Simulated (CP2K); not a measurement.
# A workflow on C2H3BS (SMILES BSC#C)

Wanted: a geometry optimisation (GFN0-xTB), then a short trajectory (GFN0-xTB) of C2H3BS. 

The results are computed with CP2K 2026.2.

1 further run of the same task is left out (set aside as unsound or not needed).

**1. Starting point**

C2H3BS has 7 atoms, charge 0, and is taken as a singlet. As SMILES, `BSC#C`. Geometry: relaxed at GFN2-xTB. The run starts from this shape.

Bond lengths: B1–S2 1.752 Å, S2–C3 1.701 Å, C3–C4 1.199 Å, B1–H5 1.166 Å, B1–H6 1.167 Å, C4–H7 1.049 Å. Angles: B1–S2–C3 102.1°, S2–C3–C4 178.5°, S2–B1–H5 120.6°, S2–B1–H6 116.0°, C3–C4–H7 179.1°, H5–B1–H6 123.4°.

**2. A geometry optimisation at GFN0-xTB (run 1)**

The input, run.inp:

```
&FORCE_EVAL
  METHOD QUICKSTEP
  &DFT
    CHARGE 0
    MULTIPLICITY 1
    &QS
      METHOD XTB
      EPS_DEFAULT 1.0E-10
      &XTB
        GFN_TYPE 0
        CHECK_ATOMIC_CHARGES F
      &END XTB
    &END QS
    &POISSON
      PERIODIC NONE
      POISSON_SOLVER ANALYTIC
    &END POISSON
    &SCF
      SCF_GUESS ATOMIC
      EPS_SCF 1.0E-07
      MAX_SCF 150
      ADDED_MOS 8
      &DIAGONALIZATION
        ALGORITHM STANDARD
      &END DIAGONALIZATION
      &MIXING
        METHOD DIRECT_P_MIXING
        ALPHA 0.4
      &END MIXING
      &SMEAR ON
        METHOD FERMI_DIRAC
        ELECTRONIC_TEMPERATURE [K] 300
      &END SMEAR
    &END SCF
    &PRINT
      &MOMENTS
        PERIODIC F
        REFERENCE COM
        MAX_MOMENT 1
      &END MOMENTS
      &MULLIKEN OFF
      &END MULLIKEN
      &HIRSHFELD OFF
      &END HIRSHFELD
    &END PRINT
  &END DFT
  &SUBSYS
    &CELL
      ABC [angstrom] 14.2 17.2 14.2
      PERIODIC NONE
    &END CELL
    &COORD
      SCALED T
      B    0.44936761   0.59181802   0.49713627
      S    0.51212817   0.53611686   0.57919331
      C    0.53990775   0.45559709   0.51547993
      C    0.56058380   0.39812326   0.47237218
      H    0.43719437   0.56896047   0.42080669
      H    0.42158099   0.65172616   0.52390246
      H    0.57841901   0.34827384   0.43372641
    &END COORD
  &END SUBSYS
&END FORCE_EVAL
&MOTION
  &GEO_OPT
    OPTIMIZER LBFGS
    MAX_ITER 100
    MAX_FORCE 4.5E-04
    RMS_FORCE 3.0E-04
  &END GEO_OPT
  &PRINT
    &TRAJECTORY
      &EACH
        GEO_OPT 1
      &END EACH
    &END TRAJECTORY
    &FORCES ON
      &EACH
        GEO_OPT 1
      &END EACH
    &END FORCES
    &RESTART OFF
    &END RESTART
    &RESTART_HISTORY OFF
    &END RESTART_HISTORY
  &END PRINT
&END MOTION
&GLOBAL
  PROJECT_NAME run
  RUN_TYPE GEO_OPT
  PRINT_LEVEL LOW
&END GLOBAL
```

Launch:

```console
OMP_NUM_THREADS=1 cp2k.psmp run.inp > run.out
```

Log:

```text
CP2K| version string:                                       CP2K version 2026.2
 CP2K| Input file name                                                   run.inp

 GLOBAL| Basis set file name                                           BASIS_SET
 GLOBAL| Potential file name                                           POTENTIAL
 GLOBAL| Coordinate file name                                      __STD_INPUT__
 GLOBAL| Method name                                                        CP2K
 GLOBAL| Project name                                                        run
 GLOBAL| Run type                                                        GEO_OPT
 GLOBAL| FFT library                                                       FFTW3
 GLOBAL| Diagonalization library                                       ScaLAPACK
 GLOBAL| Global print level                                                  LOW
 GLOBAL| Total number of message passing processes                             1
 GLOBAL| Number of threads for this process                                    1
 GLOBAL| CPU model name                                                  UNKNOWN

 GENERATE|  Preliminary Number of Bonds generated:                             0
 GENERATE|  Achieved consistency in connectivity generation.

 TOTAL NUMBERS AND MAXIMUM NUMBERS

  Total number of            - Atomic kinds:                                   4
                             - Atoms:                                          7
                             - Shell sets:                                    15
                             - Shells:                                        15
                             - Primitive Cartesian functions:                102
                             - Cartesian basis functions:                     28
                             - Spherical basis functions:                     27

  Maximum angular momentum of the orbital basis functions:                     2
                        added MOs                                         8    0
                        --------------------------------------------------------
                        Smear method:                                FERMI_DIRAC
                        Electronic temperature [K]:                        300.0
                        Electronic temperature [a.u.]:                  9.50E-04
                        Accuracy threshold:                             1.00E-10
                        --------------------------------------------------------
                        No outer SCF

 *******************************************************************************
 ***                     STARTING GEOMETRY OPTIMIZATION                      ***
 ***                                 L-BFGS                                  ***
 *******************************************************************************

 L-BFGS| RUNNING THE L-BFGS-B CODE
 L-BFGS| Machine precision = 2.220D-16

 L-BFGS| N =           21    M =            5
 L-BFGS| This problem is unconstrained.

 L-BFGS| At X0         0 variables are exactly at the bounds

 --------------------------
 OPTIMIZATION STEP:      1
 --------------------------
 EEQ| Molecular solver time[s]                                             0.000

 Extrapolation method: initial_guess

 Number of electrons:                                                         20
 Number of occupied orbitals:                                                 10
 Number of molecular orbitals:                                                18

 Number of orbital functions:                                                 27
 Number of independent orbital functions:                                     27

 Diagonalization                       Time:      0.00            -10.4207477156
  Core Hamiltonian energy:                                    -10.60359582465425
  Repulsive potential energy:                                   0.19670471090644
  SRB Correction energy:                                       -0.00000000003371
  Charge equilibration energy:                                 -0.01231753374277
  Dispersion energy:                                           -0.00153906813956
  Electronic entropic energy:                                  -0.00000000000000
  Fermi energy:                                                -0.28276906593614

  Total energy:                                               -10.42074771563014

 TB_DIPOLE| Dipole type                                             non-periodic
 TB_DIPOLE| Ref. Point [Bohr]      13.79514148      16.46702118      14.27669132
 TB_DIPOLE| Moment [a.u.]          -0.31612608       0.60459842      -0.02152156
 TB_DIPOLE| Moment [Debye]         -0.80351227       1.53673574      -0.05470233
 TB_DIPOLE| Derivative [a.u.]       0.00000000       0.00000000       0.00000000
 EEQ| Molecular solver time[s]                                             0.000
 EEQ| Molecular solver time[s]                                             0.000

 ENERGY| Total FORCE_EVAL ( QS ) energy [hartree]            -10.420747715630142

 L-BFGS| At iterate    0    f= -1.04207D+01    |proj g|=  1.14315D-02
 EEQ| Molecular solver time[s]                                             0.000

 Extrapolation method: ASPC

 Number of electrons:                                                         20
 Number of occupied orbitals:                                                 10
 Number of molecular orbitals:                                                18

 Number of orbital functions:                                                 27
 Number of independent orbital functions:                                     27

[... 4 lines left out ...]
  Charge equilibration energy:                                 -0.00904647014519
[... 6 lines left out ...]
 TB_DIPOLE| Dipole type                                             non-periodic
[... 20 lines left out ...]
  Core Hamiltonian energy:                                    -10.59577777370915
[... 4 lines left out ...]
  Electronic entropic energy:                                  -0.00000000000000
[... 6 lines left out ...]
 TB_DIPOLE| Moment [a.u.]          -0.30636538       0.61718232       0.02522587
[... 19 lines left out ...]
 OPT| Maximum step size is converged                                          NO
[... 10 lines left out ...]
 OPT| Convergence limit for RMS gradient                            0.0003000000
[... 22 lines left out ...]
  Charge equilibration energy:                                 -0.01217561444310
[... 6 lines left out ...]
 TB_DIPOLE| Dipole type                                             non-periodic
[... 14 lines left out ...]
 OPT| Total energy [hartree]                                      -10.4210578261
[... 13 lines left out ...]
 OPT| Convergence limit for maximum gradient                        0.0004500000
[... 24 lines left out ...]
  Repulsive potential energy:                                   0.19079619013718
[... 4 lines left out ...]
  Fermi energy:                                                -0.28282959284572
[... 6 lines left out ...]
 TB_DIPOLE| Moment [Debye]         -0.72615029       1.47170950       0.07263741
[... 21 lines left out ...]
 OPT| Convergence limit for RMS step size                           0.0015000000
[... 8 lines left out ...]
 OPT| RMS gradient is converged                                               NO
[... 22 lines left out ...]
  Dispersion energy:                                           -0.00154075324917
[... 6 lines left out ...]
 TB_DIPOLE| Ref. Point [Bohr]      13.79582934      16.46946955      14.28240462
[... 19 lines left out ...]
 OPT| Convergence limit for maximum step size                       0.0030000000
[... 8 lines left out ...]
 OPT| Maximum gradient is converged                                           NO
[... 24 lines left out ...]
  SRB Correction energy:                                       -0.00000000008988
[... 5 lines left out ...]
  Total energy:                                               -10.42116344655416
[... 5 lines left out ...]
 TB_DIPOLE| Derivative [a.u.]       0.00000000       0.00000000       0.00000000
[... 21 lines left out ...]
 OPT| RMS step size is converged                                              NO
[... 26 lines left out ...]
  Core Hamiltonian energy:                                    -10.59777017230969
[... 4 lines left out ...]
  Electronic entropic energy:                                  -0.00000000000000
[... 6 lines left out ...]
 TB_DIPOLE| Moment [a.u.]          -0.26854476       0.55810055       0.04678031
[... 19 lines left out ...]
 OPT| Maximum step size is converged                                          NO
[... 10 lines left out ...]
 OPT| Convergence limit for RMS gradient                            0.0003000000
[... 22 lines left out ...]
  Charge equilibration energy:                                 -0.01213755001400
[... 6 lines left out ...]
 TB_DIPOLE| Dipole type                                             non-periodic
[... 14 lines left out ...]
 OPT| Total energy [hartree]                                      -10.4211906617
[... 13 lines left out ...]
 OPT| Convergence limit for maximum gradient                        0.0004500000
[... 24 lines left out ...]
  Repulsive potential energy:                                   0.19078207781308
[... 4 lines left out ...]
  Fermi energy:                                                -0.28259311074487
[... 6 lines left out ...]
 TB_DIPOLE| Moment [Debye]         -0.68325119       1.42036347       0.11991354
[... 21 lines left out ...]
 OPT| Convergence limit for RMS step size                           0.0015000000
[... 8 lines left out ...]
 OPT| RMS gradient is converged                                              YES
[... 14 lines left out ...]
 Number of orbital functions:                                                 27
 Number of independent orbital functions:                                     27

 Diagonalization                       Time:      0.00            -10.4211938031
  Core Hamiltonian energy:                                    -10.59851672539307
  Repulsive potential energy:                                   0.19098631122461
  SRB Correction energy:                                       -0.00000000011670
  Charge equilibration energy:                                 -0.01212153574589
  Dispersion energy:                                           -0.00154185318025
  Electronic entropic energy:                                  -0.00000000000000
  Fermi energy:                                                -0.28256722025529

  Total energy:                                               -10.42119380309460

 TB_DIPOLE| Dipole type                                             non-periodic
 TB_DIPOLE| Ref. Point [Bohr]      13.79910257      16.46767976      14.28933495
 TB_DIPOLE| Moment [a.u.]          -0.26918917       0.55906247       0.04648302
 TB_DIPOLE| Moment [Debye]         -0.68421055       1.42099492       0.11814803
 TB_DIPOLE| Derivative [a.u.]       0.00000000       0.00000000       0.00000000
 EEQ| Molecular solver time[s]                                             0.000
 EEQ| Molecular solver time[s]                                             0.000

 ENERGY| Total FORCE_EVAL ( QS ) energy [hartree]            -10.421193803094601

 L-BFGS| At iterate    9    f= -1.04212D+01    |proj g|=  3.01401D-04

 OPT| **************************************************************************
 OPT| Step number                                                              9
 OPT| Optimization method                                                  LBFGS
 OPT| Total energy [hartree]                                      -10.4211938031
 OPT| Effective energy change [hartree]                            -0.0000005398
 OPT| Decrease in energy                                                     YES
 OPT| Used time [s]                                                        0.011
 OPT|
 OPT| Maximum step size                                             0.0008298400
 OPT| Convergence limit for maximum step size                       0.0030000000
 OPT| Maximum step size is converged                                         YES
 OPT|
 OPT| RMS step size                                                 0.0002457983
 OPT| Convergence limit for RMS step size                           0.0015000000
 OPT| RMS step size is converged                                             YES
 OPT|
 OPT| Maximum gradient                                              0.0003014005
 OPT| Convergence limit for maximum gradient                        0.0004500000
 OPT| Maximum gradient is converged                                          YES
 OPT|
 OPT| RMS gradient                                                  0.0001430005
 OPT| Convergence limit for RMS gradient                            0.0003000000
 OPT| RMS gradient is converged                                              YES
 OPT| **************************************************************************
 OPT| Estimated peak process memory after this step [MiB]                    139

 *******************************************************************************
 ***                    GEOMETRY OPTIMIZATION COMPLETED                      ***
 *******************************************************************************

 write_final_structure: Optimization converged, writing XYZ file gladly:
  run-FINAL-1_9.xyz

 write_final_structure: Optimization converged, writing CIF file gladly:
  run-FINAL-1_9.cif

 write_final_structure: Done!

                    Reevaluating energy at the minimum
 EEQ| Molecular solver time[s]                                             0.000

 Extrapolation method: ASPC

 Number of electrons:                                                         20
 Number of occupied orbitals:                                                 10
 Number of molecular orbitals:                                                18

 Number of orbital functions:                                                 27
 Number of independent orbital functions:                                     27

 Diagonalization                       Time:      0.00            -10.4211938031
  Core Hamiltonian energy:                                    -10.59851672539307
  Repulsive potential energy:                                   0.19098631122461
  SRB Correction energy:                                       -0.00000000011670
  Charge equilibration energy:                                 -0.01212153574589
  Dispersion energy:                                           -0.00154185318025
  Electronic entropic energy:                                  -0.00000000000000
  Fermi energy:                                                -0.28256722025529

  Total energy:                                               -10.42119380309460

 TB_DIPOLE| Dipole type                                             non-periodic
 TB_DIPOLE| Ref. Point [Bohr]      13.79910257      16.46767976      14.28933495
 TB_DIPOLE| Moment [a.u.]          -0.26918917       0.55906247       0.04648302
 TB_DIPOLE| Moment [Debye]         -0.68421055       1.42099492       0.11814803
 TB_DIPOLE| Derivative [a.u.]       0.00000000       0.00000000       0.00000000

 ENERGY| Total FORCE_EVAL ( QS ) energy [hartree]            -10.421193803094601

 MEMORY| Estimated peak process memory [MiB]                                 140

 -------------------------------------------------------------------------------
 -                                                                             -
 -                                T I M I N G                                  -
 -                                                                             -
 -------------------------------------------------------------------------------
 SUBROUTINE                       CALLS  ASD         SELF TIME        TOTAL TIME
                                MAXIMUM       AVERAGE  MAXIMUM  AVERAGE  MAXIMUM
 CP2K                                 1  1.0    0.004    0.004    0.144    0.144
 cp_geo_opt                           1  2.0    0.000    0.000    0.123    0.123
 geoopt_lbfgs                         1  3.0    0.000    0.000    0.123    0.123
 cp_eval_at                          12  4.9    0.002    0.002    0.117    0.117
 cp_opt_gopt_step                     9  4.0    0.002    0.002    0.113    0.113
 qs_forces                           11  6.0    0.001    0.001    0.107    0.107
 qs_energies                         12  6.8    0.001    0.001    0.096    0.096
 init_scf_run                        12  7.8    0.000    0.000    0.046    0.046
 scf_env_initial_rho_setup           12  8.8    0.000    0.000    0.043    0.043
 wfi_extrapolate                     12  9.8    0.001    0.001    0.042    0.042
 dbcsr_multiply_generic              80 12.7    0.002    0.002    0.036    0.036
 build_gfn0_xtb_matrices             23  8.0    0.025    0.025    0.032    0.032
 cp_dbcsr_plus_fm_fm_t               35 10.9    0.000    0.000    0.027    0.027
 cp_dbcsr_sm_fm_multiply             45 11.3    0.001    0.001    0.026    0.026
 qs_energies_init_hamiltonians       12  7.8    0.000    0.000    0.019    0.019
 -------------------------------------------------------------------------------

 -------------------------------------------------------------------------------
```

It took 0.56 s on 1 thread of Arm Neoverse N1, shared host; peak memory 0.14 GiB.

The path in brief:

| step | energy from the first frame kept (eV) | largest force (eV/Å) |
| --- | --- | --- |
| 1 | 0.0000 | 0.9044 |
| 2 | -0.0038 | 0.1834 |
| 3 | -0.0047 | 0.1604 |
| 4 | -0.0054 | 0.1484 |
| 5 | -0.0067 | 0.1356 |
| 6 | -0.0074 | 0.0873 |
| 7 | -0.0074 | 0.0804 |
| 8 | -0.0075 | 0.0559 |
| 9 | -0.0075 | 0.0175 |
| 10 | -0.0075 | 0.0175 |

After the run. Bond lengths: B1–S2 1.740 Å, S2–C3 1.696 Å, C3–C4 1.205 Å, B1–H5 1.174 Å, B1–H6 1.177 Å, C4–H7 1.059 Å. Angles: B1–S2–C3 100.7°, S2–C3–C4 177.5°, S2–B1–H5 123.1°, S2–B1–H6 116.6°, C3–C4–H7 179.2°, H5–B1–H6 120.3°.

[end of part 1 of 2]
